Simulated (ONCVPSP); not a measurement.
# An ONCV potential for Ce, from input to tests

Task: generate the file, and judge it by its errors in other configurations, its logarithmic derivatives, its ghosts and its cutoff.

The numbers are computed with ONCVPSP 4.0.1 (PBE, scalar-relativistic, spin-unpolarised reference atom).

**1. The design**

The settings as typed:

* element: cerium (Ce, Z = 58)
* type: optimised norm-conserving Vanderbilt (ONCV)
* frozen core: [Kr] 4d10
* valence charge: 12
* reference configuration: 4f1 5s2 5p6 5d2 6s1
* partial waves: 5s+6s: rc 2.65 bohr, ncon 4, nbas 7, qcut 6 1/bohr, 2 projectors; 5p: rc 2.60 bohr, ncon 4, nbas 7, qcut 4.4 1/bohr, 2 projectors, debl 2.3 Ha; 5d: rc 3.15 bohr, ncon 4, nbas 9, qcut 6 1/bohr, 3 projectors, debl 2 Ha; 4f: rc 0.95 bohr, ncon 4, nbas 9, qcut 16.4 1/bohr, 2 projectors, debl 1.8 Ha
* local potential: polynomial inside 0.75 bohr (lpopt 5, dvloc0 1 Ha)
* core correction: Teter function fitted to the true core (icmod 2), fcfact 0.75

The nodes and maxima of the atom's own shells, from an earlier all-electron run, set the scale for the radii.

All-electron outer shells of the reference configuration (PBE, scalar-relativistic, ld1.x):

```
shell  level (eV)  outermost node (bohr)  outermost maximum (bohr)
   4d     -108.85                   0.31                      0.66
   5s      -39.00                   0.75                      1.37
   5p      -21.75                   0.81                      1.55
   4f       -3.79                      –                      0.71
   6s       -3.19                   1.83                      3.87
   5d       -2.11                   0.92                      2.23
   6p       -1.05                   2.18                      5.22
```

**2. Generation**

The input, Ce.dat:

```
# ATOM AND REFERENCE CONFIGURATION
# atsym  z   nc   nv     iexc    psfile
  Ce 58.00    9    5        4      upf
#
#   n    l    f
    1    0    2.00
    2    0    2.00
    2    1    6.00
    3    0    2.00
    3    1    6.00
    3    2   10.00
    4    0    2.00
    4    1    6.00
    4    2   10.00
    4    3    1.00
    5    0    2.00
    5    1    6.00
    5    2    2.00
    6    0    1.00
#
# PSEUDOPOTENTIAL AND OPTIMIZATION
# lmax
    3
#
#   l,   rc,      ep,       ncon, nbas, qcut
    0    2.65    0.00    4    7    6.00
    1    2.60    0.00    4    7    4.40
    2    3.15    0.00    4    9    6.00
    3    0.95    0.00    4    9   16.40
#
# LOCAL POTENTIAL
# lloc, lpopt,  rc(5),   dvloc0
    4    5    0.75    1.00
#
# VANDERBILT-KLEINMAN-BYLANDER PROJECTORs
# l, nproj, debl
    0    2    1.00
    1    2    2.30
    2    3    2.00
    3    2    1.80
#
# MODEL CORE CHARGE
# icmod, fcfact, rcfact
    2    0.75    1.20
#
# LOG DERIVATIVE ANALYSIS
# epsh1, epsh2, depsh
   -3.00    5.00    0.02
#
# OUTPUT GRID
# rlmax, drl
    6.00    0.01
#
# TEST CONFIGURATIONS
# ncnf
    4
# nvcnf
#   n    l    f
    5
    4    3    1.00
    5    0    2.00
    5    1    6.00
    5    2    1.00
    6    0    2.00
#
    5
    4    3    1.00
    5    0    2.00
    5    1    6.00
    5    2    1.00
    6    0    1.00
#
    5
    4    3    1.00
    5    0    2.00
    5    1    6.00
    5    2    1.00
    6    0    0.00
#
    5
    4    3    0.00
    5    0    2.00
    5    1    6.00
    5    2    0.00
    6    0    0.00
#
```

Started as:

```
$ oncvpsp.x < Ce.dat > Ce.out
```

Output in Ce.out (without the consistency checks and plot data):

```text
ONCVPSP  (Optimized Norm-Conservinng Vanderbilt PSeudopotential)
scalar-relativistic version 4.0.1

#   n    l    f        energy (Ha)
    1    0    2.00    -1.4798832E+03
    2    0    2.00    -2.3689837E+02
    2    1    6.00    -2.1215144E+02
    3    0    2.00    -5.0965642E+01
    3    1    6.00    -4.3096358E+01
    3    2   10.00    -3.1921716E+01
    4    0    2.00    -1.0265249E+01
    4    1    6.00    -7.6966385E+00
    4    2   10.00    -4.0002012E+00
    4    3    1.00    -1.3914064E-01
    5    0    2.00    -1.4330524E+00
    5    1    6.00    -7.9932154E-01
    5    2    2.00    -7.7580124E-02
    6    0    1.00    -1.1742204E-01

Reference configufation results
  iterations    26
  all-electron total energy (Ha)   -8.86042360D+03

Begin loop to  construct optimized pseudo wave functions
and semi-local pseudopoentials for all angular momenta

Calculating optimized projector #   1

 for l=   0

    Fraction of norm inside rc  0.973348
    Optimizing pswf for qcut=   6.00 a_B^-1,  ecut=  17.98 Ha
    Residual kinetic energy error=  2.29D-08 Ha

    Energy error per electron        Cutoff
         Ha          eV             Ha
         0.01000     0.27211        7.11
         0.00100     0.02721        9.97
         0.00010     0.00272       12.21
         0.00001     0.00027       13.98

Calculating optimized projector #   2

 for l=   0

    Fraction of norm inside rc  0.085715
    Optimizing pswf for qcut=   6.00 a_B^-1,  ecut=  17.98 Ha
    Residual kinetic energy error=  1.10D-08 Ha

    Energy error per electron        Cutoff
         Ha          eV             Ha
         0.01000     0.27211        4.84
         0.00100     0.02721        8.73
         0.00010     0.00272       11.41
         0.00001     0.00027       13.50

   Wellstate for l =  1  n =  7
     eigenvalue =   1.5007
     asymptotic potential =   2.0007
     half-point radius =  4.2766

Calculating optimized projector #   1

 for l=   1

    Fraction of norm inside rc  0.904491
    Optimizing pswf for qcut=   4.41 a_B^-1,  ecut=   9.71 Ha
    Residual kinetic energy error=  7.13D-06 Ha

    Energy error per electron        Cutoff
         Ha          eV             Ha
         0.01000     0.27211        3.91
         0.00100     0.02721        5.06
         0.00010     0.00272        6.10
         0.00001     0.00027        9.10

Calculating optimized projector #   2

 for l=   1

    Fraction of norm inside rc  0.235172
    Optimizing pswf for qcut=   4.41 a_B^-1,  ecut=   9.71 Ha
    Residual kinetic energy error=  2.46D-04 Ha

    Energy error per electron        Cutoff
         Ha          eV             Ha
         0.01000     0.27211        4.44
         0.00100     0.02721        5.75
         0.00010     0.00272       17.08
         0.00001     0.00027       28.88

   Wellstate for l =  2  n =  8
     eigenvalue =   1.9224
     asymptotic potential =   2.4224
     half-point radius =  5.9699

   Wellstate for l =  2  n =  9
     eigenvalue =   3.9224
     asymptotic potential =   4.4224
     half-point radius =  5.1905

Calculating optimized projector #   1

 for l=   2

    Fraction of norm inside rc  0.588537
    Optimizing pswf for qcut=   5.99 a_B^-1,  ecut=  17.97 Ha
    Residual kinetic energy error=  4.73D-10 Ha

    Energy error per electron        Cutoff
         Ha          eV             Ha
         0.01000     0.27211        4.51
         0.00100     0.02721        6.64
         0.00010     0.00272        8.67
         0.00001     0.00027       10.58

Calculating optimized projector #   2

 for l=   2

    Fraction of norm inside rc  0.210943
    Optimizing pswf for qcut=   5.99 a_B^-1,  ecut=  17.97 Ha
    Residual kinetic energy error=  1.53D-09 Ha

    Energy error per electron        Cutoff
         Ha          eV             Ha
         0.01000     0.27211        6.15
         0.00100     0.02721        8.04
         0.00010     0.00272        9.29
         0.00001     0.00027       10.53

Calculating optimized projector #   3

 for l=   2

    Fraction of norm inside rc  0.174296
    Optimizing pswf for qcut=   5.99 a_B^-1,  ecut=  17.97 Ha
    Residual kinetic energy error=  9.57D-07 Ha

    Energy error per electron        Cutoff
         Ha          eV             Ha
         0.01000     0.27211        7.36
         0.00100     0.02721        9.96
         0.00010     0.00272       13.73
         0.00001     0.00027       16.34

   Wellstate for l =  3  n =  5
     eigenvalue =   1.6609
     asymptotic potential =   2.1609
     half-point radius =  2.5458

Calculating optimized projector #   1

 for l=   3

    Fraction of norm inside rc  0.493358
    Optimizing pswf for qcut=  16.38 a_B^-1,  ecut= 134.21 Ha
    Residual kinetic energy error=  5.44D-05 Ha

    Energy error per electron        Cutoff
         Ha          eV             Ha
         0.01000     0.27211      100.64
         0.00100     0.02721      116.39
         0.00010     0.00272      130.41
         0.00001     0.00027      364.93

Calculating optimized projector #   2

 for l=   3

    Fraction of norm inside rc  0.126535
    Optimizing pswf for qcut=  16.38 a_B^-1,  ecut= 134.21 Ha
    Residual kinetic energy error=  3.94D-05 Ha

    Energy error per electron        Cutoff
         Ha          eV             Ha
         0.01000     0.27211       97.23
         0.00100     0.02721      115.12
         0.00010     0.00272      129.45
         0.00001     0.00027      170.61

Construct Vanderbilt / Kleinmman-Bylander projectors

B matrix Hermiticity error, ll=   0
   1   2    8.4004E-05

  Orthonormal projector coefficients  1.6808E+01  1.2492E+00

B matrix Hermiticity error, ll=   1
   1   2   -2.0717E-04

  Orthonormal projector coefficients  1.3097E+01  7.6954E-01

B matrix Hermiticity error, ll=   2
   1   2    6.7615E-05
   1   3   -1.2334E-04
   2   3    1.1037E-04

  Orthonormal projector coefficients  1.0039E+01  1.0787E+00  1.0554E-01

B matrix Hermiticity error, ll=   3
   1   2    4.0145E-04

  Orthonormal projector coefficients -1.5325E+01 -4.5411E+00

Model core correction analysis
  based on d2Exc/dn_idn_j

d2excae - all-electron derivatives

   -1.827711D-02   -1.388347D-02   -1.067615D-02   -3.978606D-03
   -1.556607D-03
   -1.388311D-02   -2.601059D-02   -2.240105D-02   -7.927192D-03
   -1.531987D-03
   -1.067588D-02   -2.240109D-02   -2.217154D-02   -1.116402D-02
   -2.440792D-03
   -3.978425D-03   -7.927030D-03   -1.116385D-02   -1.673744D-02
   -1.498998D-02
   -1.556171D-03   -1.531491D-03   -2.439424D-03   -1.498515D-02
   -2.596095D-02

d2excps - pseudofunction derivatives with no core correction

   -8.405080D-02   -3.291744D-02   -2.132273D-02   -5.178635D-03
   -3.177964D-03
   -3.293186D-02   -3.021882D-02   -2.500982D-02   -8.592486D-03
   -1.967923D-03
   -2.133041D-02   -2.501029D-02   -2.337756D-02   -1.141337D-02
   -2.768281D-03
   -5.179282D-03   -8.592427D-03   -1.141317D-02   -1.675946D-02
   -1.506981D-02
   -3.178908D-03   -1.967504D-03   -2.766932D-03   -1.506499D-02
   -2.600583D-02

rms 2nd derivative error    1.458867E-02

amplitude prefactor, scale prefactor
   23.2114    1.0569

d2excps - pseudofunction derivatives with core correction

   -2.404819D-02   -1.614206D-02   -1.253576D-02   -4.338144D-03
   -1.680097D-03
   -1.614176D-02   -2.369128D-02   -2.133282D-02   -8.328773D-03
   -1.343213D-03
   -1.253553D-02   -2.133286D-02   -2.142662D-02   -1.137072D-02
   -2.388188D-03
   -4.337971D-03   -8.328629D-03   -1.137052D-02   -1.684036D-02
   -1.501977D-02
   -1.679663D-03   -1.342706D-03   -2.386817D-03   -1.501495D-02
   -2.595146D-02

rms 2nd derivative error    1.541781E-03

Pseudoatom total energy  -39.295464

Diagnostic tests using Vanderbilt-Kleinman-Bylander pseudopotentials
  1 or more projectors used as specified by nproj input data

   l    rcore       rmatch      e in        delta e   norm test  slope test

   0   2.6611863   2.7419856  -1.4330524   0.0000006   1.0001037   1.0000954
   0   2.6611863   2.7419856  -0.1174220   0.0000006   1.0000159   1.0000128

   1   2.6138540   2.6932163  -0.7993215  -0.0000002   1.0000709   1.0000730
   1   2.6138540   2.6932163   1.5006785   0.0000167   1.0001186   1.0001186

   2   3.1653134   3.2614191  -0.0775801  -0.0000000   1.0000189   1.0000205
   2   3.1653134   3.2614191   1.9224199   0.0000097   1.0001047   1.0001047
run_diag: lschvkbbe ERROR   3   5   2  60  3.92241987E+00  3.90970118E+00
   2   3.1653134   3.2614191   3.9224199  -0.0127187   5.4461602   5.1507504

   3   0.9510921   0.9799693  -0.1391406   0.0001286   1.0002293   1.0000587
   3   0.9510921   0.9799693   1.6608594  -0.0000152   1.0005531   1.0005531

 Testing for bound ghosts
   n   l    E NL Schr. Eq   E Basis Diag.   E Cutoff

       0                      -20.300855     26.99  WARNING - GHOST(-)
   1   0       -1.433052       -1.433018     26.99
   2   0       -0.117421       -0.103514     26.99

       1                       -6.545847     32.77  WARNING - GHOST(-)
   2   1       -0.799322       -0.799298     32.77

   3   2       -0.077580       -0.076377     55.29

   4   3       -0.139012       -0.103898    544.75

 Testing for highly-localized positive-energy ghosts
       l    <radius>/rc     E Basis Diag.   E Cutoff

       0        0.830839        2.911197     26.99  WARNING - GHOST(+)

       2        0.166729        3.910351     55.29  WARNING - GHOST(+)

Test configuration 0

   n   l     f        eae           eps        diff
   1   0  2.0000-1479.88320093
   2   0  2.0000 -236.89836722
   2   1  6.0000 -212.15144423
   3   0  2.0000  -50.96564246
   3   1  6.0000  -43.09635790
   3   2 10.0000  -31.92171615
   4   0  2.0000  -10.26524922
   4   1  6.0000   -7.69663852
   4   2 10.0000   -4.00020119
   4   3  1.0000   -0.13914064   -0.13901202    1.29D-04
   5   0  2.0000   -1.43305243   -1.43305188    5.53D-07
   5   1  6.0000   -0.79932154   -0.79932178   -2.39D-07
   5   2  2.0000   -0.07758012   -0.07758013   -2.11D-09
   6   0  1.0000   -0.11742204   -0.11742147    5.72D-07

    Total energies and differences
      AE_ref= -8.86042360D+03  AE_tst= -8.86042360D+03  dif=  0.00D+00
      PS_ref= -3.92954640D+01  PS_tst= -3.92954640D+01  dif=  3.55D-14
      PSP excitation error= -3.55D-14

Test configuration 1

   n   l     f        eae           eps        diff
   1   0  2.0000-1479.94110866
   2   0  2.0000 -236.95921040
   2   1  6.0000 -212.21215917
   3   0  2.0000  -51.02550606
   3   1  6.0000  -43.15622483
   3   2 10.0000  -31.98186178
   4   0  2.0000  -10.32482030
   4   1  6.0000   -7.75631720
   4   2 10.0000   -4.06023881
   4   3  1.0000   -0.19776557   -0.19403071    3.73D-03
   5   0  2.0000   -1.49165757   -1.49057455    1.08D-03
   5   1  6.0000   -0.85351103   -0.85330445    2.07D-04
   5   2  1.0000   -0.11241853   -0.11279898   -3.80D-04
   6   0  2.0000   -0.13761889   -0.13753091    8.80D-05

    Total energies and differences
      AE_ref= -8.86042360D+03  AE_tst= -8.86045642D+03  dif= -3.28D-02
      PS_ref= -3.92954640D+01  PS_tst= -3.93281473D+01  dif= -3.27D-02
      PSP excitation error= -1.39D-04

Test configuration 2

   n   l     f        eae           eps        diff
   1   0  2.0000-1480.16007880
   2   0  2.0000 -237.17727305
   2   1  6.0000 -212.43027002
   3   0  2.0000  -51.24341272
   3   1  6.0000  -43.37413539
   3   2 10.0000  -32.19975493
   4   0  2.0000  -10.54259113
   4   1  6.0000   -7.97405561
   4   2 10.0000   -4.27786647
   4   3  1.0000   -0.41470364   -0.41176597    2.94D-03
   5   0  2.0000   -1.70862914   -1.70778040    8.49D-04
   5   1  6.0000   -1.06993806   -1.06974271    1.95D-04
   5   2  1.0000   -0.31469321   -0.31497856   -2.85D-04
   6   0  1.0000   -0.31201117   -0.31190477    1.06D-04

    Total energies and differences
      AE_ref= -8.86042360D+03  AE_tst= -8.86023334D+03  dif=  1.90D-01
      PS_ref= -3.92954640D+01  PS_tst= -3.91051177D+01  dif=  1.90D-01
      PSP excitation error= -8.48D-05

Test configuration 3

   n   l     f        eae           eps        diff
   1   0  2.0000-1480.41747061
   2   0  2.0000 -237.43339831
   2   1  6.0000 -212.68646148
   3   0  2.0000  -51.49912321
   3   1  6.0000  -43.62985240
   3   2 10.0000  -32.45548012
   4   0  2.0000  -10.79787533
   4   1  6.0000   -8.22927087
   4   2 10.0000   -4.53288251
   4   3  1.0000   -0.66805954   -0.66620787    1.85D-03
   5   0  2.0000   -1.96141576   -1.96090137    5.14D-04
   5   1  6.0000   -1.32058656   -1.32040813    1.78D-04
   5   2  1.0000   -0.54588356   -0.54598875   -1.05D-04

    Total energies and differences
      AE_ref= -8.86042360D+03  AE_tst= -8.85982612D+03  dif=  5.97D-01
      PS_ref= -3.92954640D+01  PS_tst= -3.86979354D+01  dif=  5.98D-01
      PSP excitation error= -5.03D-05

Test configuration 4

psatom: WARNING lschvkbb convergence error n,l,iter=   4   3   3
ea(ii),et,emin,emax -1.390120E-01 -1.529132E-01 -1.529132E-01 -1.529132E-01
run_config: WARNING for fully non-local PS atom, stg. 1
 WARNING no output for configuration 5
```

Run time: 6.5 s. Hardware: 1 thread of AMD EPYC 9R45, shared host.

All-electron and pseudo partial waves u(r) = r·R(r), from the program's wave files:

```
r (bohr)    5s AE   5s PS   4f AE   4f PS
   0.158   0.2347  0.0855  0.1366  0.0348
   0.315   0.0019  0.1839  0.5193  0.3436
   0.473  -0.5059  0.3037  0.8132  0.8219
   0.630  -0.3506  0.4406  0.9357  1.0047
   0.788   0.1069  0.5846  0.9380  0.9502
   0.945   0.5307  0.7162  0.8797  0.8795
   1.102   0.8085  0.8183  0.7982  0.7980
   1.260   0.9404  0.8778  0.7119  0.7117
   1.418   0.9608  0.8888  0.6291  0.6290
   1.575   0.9099  0.8553  0.5532  0.5531
   1.732   0.8202  0.7874  0.4847  0.4847
   1.890   0.7136  0.6976  0.4237  0.4236
   2.047   0.6062  0.5998  0.3704  0.3704
   2.205   0.5050  0.5030  0.3238  0.3237
   2.362   0.4152  0.4148  0.2836  0.2836
   2.520   0.3373  0.3373  0.2486  0.2486
   2.678   0.2717  0.2717  0.2184  0.2184
   2.835   0.2177  0.2177  0.1925  0.1925
   2.992   0.1735  0.1735  0.1701  0.1701
   3.150   0.1375  0.1375  0.1505  0.1505
   3.308   0.1085  0.1085  0.1336  0.1336
   3.465   0.0856  0.0856  0.1189  0.1189
   3.622   0.0673  0.0673  0.1060  0.1061
   3.780   0.0527  0.0527  0.0947  0.0947
   3.938   0.0413  0.0413  0.0848  0.0848
   4.095   0.0323  0.0323  0.0761  0.0761
```

Densities times 4π (e/bohr³); a dash where the program caps the true core:

```
r (bohr)  pseudo valence  true core  model core
   0.158          0.7785          –       89.12
   0.473           4.833          –       58.21
   0.788           4.558      40.98       23.91
   1.102           4.071      5.886       5.611
   1.418           3.137     0.7214      0.5641
   1.732           1.991    0.08994    0.006398
   2.047           1.086    0.01147    0.001982
   2.362          0.5504   0.001505   8.421e-05
   2.678          0.2836  0.0002011   8.997e-05
   2.992          0.1588  2.782e-05    3.81e-06
   3.308         0.09723  3.852e-06     9.4e-06
   3.622         0.06457  5.471e-07   2.942e-07
   3.938         0.04512      1e-07           0
```

**3. Transferability, from the output's test configurations**

1 test gave no usable energy difference (4f0 5s2 5p6 5d0 6s0).

Energies count from the reference configuration 4f1 5s2 5p6 5d2 6s1; the error is all-electron less pseudo.

| valence configuration | charge | ΔE all-electron (eV) | error AE − PS (meV) |
| --- | --- | --- | --- |
| 4f1 5s2 5p6 5d1 6s2 | 0 | -0.893 | -3.8 |
| 4f1 5s2 5p6 5d1 6s1 | +1 | 5.177 | -2.3 |
| 4f1 5s2 5p6 5d1 6s0 | +2 | 16.258 | -1.4 |

**4. Does it scatter like the atom?**

Taken from the files of the generation run. The phase is arctan(r·R′/R) of the radial function R, unwrapped, with energies in Ha. A pole is an energy at which the radial function vanishes at the test radius. The pseudo phase is shifted by a multiple of π to meet the all-electron one at the reference energy. Levels narrower than the energy grid can be missing from the poles. The last column is the largest difference on the grid between −0.5 and +0.5 Ha.

| channel | radius (bohr) | reference (Ha) | poles AE | poles PS | window around the reference with phases within 0.05 rad (Ha) | largest difference near zero (rad) |
| --- | --- | --- | --- | --- | --- | --- |
| s | 2.69 | -0.12 | -1.33, 2.23 | -1.33, 2.10, 3.08 | below 2.4 | 0.001 |
| p | 2.65 | -0.80 | -0.55, 3.15 | -0.55, 3.11 | below 4.2 | 0.001 |
| d | 3.20 | -0.08 | 0.25, 2.61 | 0.25, 2.61, 3.92 | below 3.9 | 0.000 |
| f | 0.96 | -0.14 | 3.28 | 3.28 | the whole range | 0.000 |

Phases (rad) along the scan:

```
E (Ha)    p AE    p PS    s AE    s PS
 -2.98   1.361   1.361   1.356   1.356
 -2.54   1.331   1.331   1.319   1.319
 -2.10   1.282   1.281   1.241   1.241
 -1.66   1.179   1.178   0.720   0.720
 -1.22   0.738   0.737  -1.666  -1.666
 -0.78  -1.331  -1.331  -1.858  -1.858
 -0.34  -1.677  -1.677  -2.089  -2.089
  0.10  -1.861  -1.861  -2.839  -2.839
  0.54  -2.209  -2.212  -4.092  -4.093
  0.98  -3.482  -3.485  -4.457  -4.460
  1.42  -4.304  -4.304  -4.592  -4.596
  1.86  -4.517  -4.517  -4.666  -4.675
  2.30  -4.612  -4.613  -4.720  -4.748
  2.74  -4.670  -4.673  -4.769  -6.573
  3.18  -4.715  -4.720  -4.828  -7.878
  3.62  -4.756  -4.768  -4.921  -7.953
  4.06  -4.803  -4.835  -5.162  -8.048
  4.50  -4.871  -4.997  -6.496  -8.279
  4.94  -5.009  -6.563  -7.477  -9.578
```

**5. Convergence and ghost test**

From the same output: the cutoffs (Ha) at which the residual kinetic energy of the hardest occupied pseudo-wave falls to 1 and 0.1 mHa per electron are 116 Ha and 130 Ha.

The program's own ghost test: GHOST(-) flagged for s at -552.4 eV, p at -178.1 eV; GHOST(+) flagged for s at 79.2 eV, d at 106.4 eV.

Cutoff (Ha) at which the first wave of each channel reaches a given error (Ha per electron):

```
  error     s    p     d      f
1.0e-02   7.1  3.9   4.5  100.6
3.2e-03   8.6  4.6   5.6  109.4
1.0e-03  10.0  5.1   6.6  116.4
3.2e-04  11.1  5.6   7.7  122.9
1.0e-04  12.2  6.1   8.7  130.4
3.2e-05  13.1  7.4   9.6  166.2
1.0e-05  14.0  9.1  10.6  364.9
```

**6. Outcome**

```
                                                quantity                                                value
  cutoffs for 1 and 0.1 mHa per electron, occupied waves                                    116 Ha and 130 Ha
                                            bound ghosts                     s at -552.41 eV, p at -178.12 eV
                                          GHOST(+) flags                              s at 79 eV, d at 106 eV
                            largest test error (AE − PS)  -3.8 meV, for 4f1 5s2 5p6 5d1 6s2 (1 test unsolved)
largest phase difference near zero energy, channels read                                            0.001 rad
 rms error of d²Exc/dn², without and with the model core                                   14.59 and 1.54 mHa
```

**Reading.** A bound ghost (s, p) makes it unfit for use: electrons can fall into a state that the atom doesn't have. By total energies transferability is very good where solved: the largest error is 3.8 meV on 0.9 eV, for 4f1 5s2 5p6 5d1 6s2. Atomic tests can pass in spite of a ghost, since they solve only for the levels asked. Of the tests 1 gave no usable energy difference, which is a warning in itself. It counts as very hard, with 116 Ha needed at the looser tolerance. At the looser tolerance the 4f wave is the slowest; 5s needs 10 Ha. Near zero energy the phases of the channels with partial waves agree within 0.001 rad. The program also flags highly localised states, GHOST(+) (s, d). All of this concerns the isolated atom, not yet a solid.
